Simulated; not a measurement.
**Mo3WSe8: the cell at several levels of theory**

This is a trial cell built on a prototype, not taken from a measured structure, and it needn't be the compound's ground state.

Code: an electronic-structure code. PAW datasets, plane waves, zero pressure. Spin-unpolarised throughout. Whether this structure exists isn't addressed.

## (1) The cell

Space group Pmm2 (No. 25), orthorhombic; a = 3.266 Å, b = 13.512 Å, c = 5.656 Å in the conventional setting, 20.80 Å³ an atom. 

The structure in full:

```
CELL_PARAMETERS angstrom
3.26561 0.00000 0.00000
0.00000 13.51240 0.00000
0.00000 0.00000 5.65620
ATOMIC_POSITIONS crystal
W 0.50000 0.50000 0.83333
Mo 0.00000 0.00000 0.66667
Se 0.00000 0.62100 0.66667
Se 0.50000 0.12100 0.83333
Se 0.00000 0.37900 0.66667
Se 0.50000 0.87900 0.83333
Mo 0.00000 0.50000 0.33333
Mo 0.50000 0.00000 0.16667
Se 0.50000 0.62100 0.16667
Se 0.00000 0.12100 0.33333
Se 0.50000 0.37900 0.16667
Se 0.00000 0.87900 0.33333
```

## (2) PBE-D3(BJ): cell and atoms

File input.yaml:

```yaml
crystal:
  lattice:
    - [3.26560675, 0.0, 0.0]
    - [0.0, 13.51239696, 0.0]
    - [0.0, 0.0, 5.6561968]
  atoms:
    - { symbol: W, position: [0.5, 0.5, 0.83333334] }
    - { symbol: Mo, position: [0.0, 0.0, 0.66666666] }
    - { symbol: Se, position: [0.0, 0.62100079, 0.66666666] }
    - { symbol: Se, position: [0.5, 0.12100079, 0.83333334] }
    - { symbol: Se, position: [0.0, 0.37899921, 0.66666666] }
    - { symbol: Se, position: [0.5, 0.87899921, 0.83333334] }
    - { symbol: Mo, position: [0.0, 0.5, 0.33333333] }
    - { symbol: Mo, position: [0.5, 0.0, 0.16666666] }
    - { symbol: Se, position: [0.5, 0.62100079, 0.16666666] }
    - { symbol: Se, position: [0.0, 0.12100079, 0.33333333] }
    - { symbol: Se, position: [0.5, 0.37899921, 0.16666666] }
    - { symbol: Se, position: [0.0, 0.87899921, 0.33333333] }
kpoints:
  mp_grid: { grid: [8, 2, 4] }
hamiltonian:
  xc: pbe
  dispersion: d3bj
scf:
  occupations: { method: fermi_dirac, width: 0.02 }
relax:
  f_tol: 0.005
  cell: {}
```

Further steps of the session: r2SCAN+rVV10: cell and atoms.

What does the calculation give? Wanted: for each run, a; b; c; volume; space group; SCF geometries.

The runs gave:

| level | a (Å) | b (Å) | c (Å) | volume (Å³/atom) | space group | SCF geometries |
| --- | --- | --- | --- | --- | --- | --- |
| PBE-D3(BJ) | 3.278 | 12.746 | 5.678 | 19.770 | Pmm2 | 7 |
| r2SCAN+rVV10 | 3.304 | 13.105 | 5.724 | 20.653 | Pmm2 | 6 |

What this shows: The first relaxation changed the volume by -4.9 % from the start. The volume runs from PBE-D3(BJ) (least) to r2SCAN+rVV10 (most), a spread of 4.5 %, or 1.5 % in length if all axes shared it alike.

Wall time of the runs with 12 atoms in the input: PBE-D3(BJ) relaxation, 28 s; r2SCAN+rVV10 relaxation, 71 s. They ran on one NVIDIA H100 GPU, with 2 threads of AMD EPYC 7R13 (Zen 3). The times give a sense of scale, and aren't a controlled comparison. The hosts were shared, and the program was a development build.
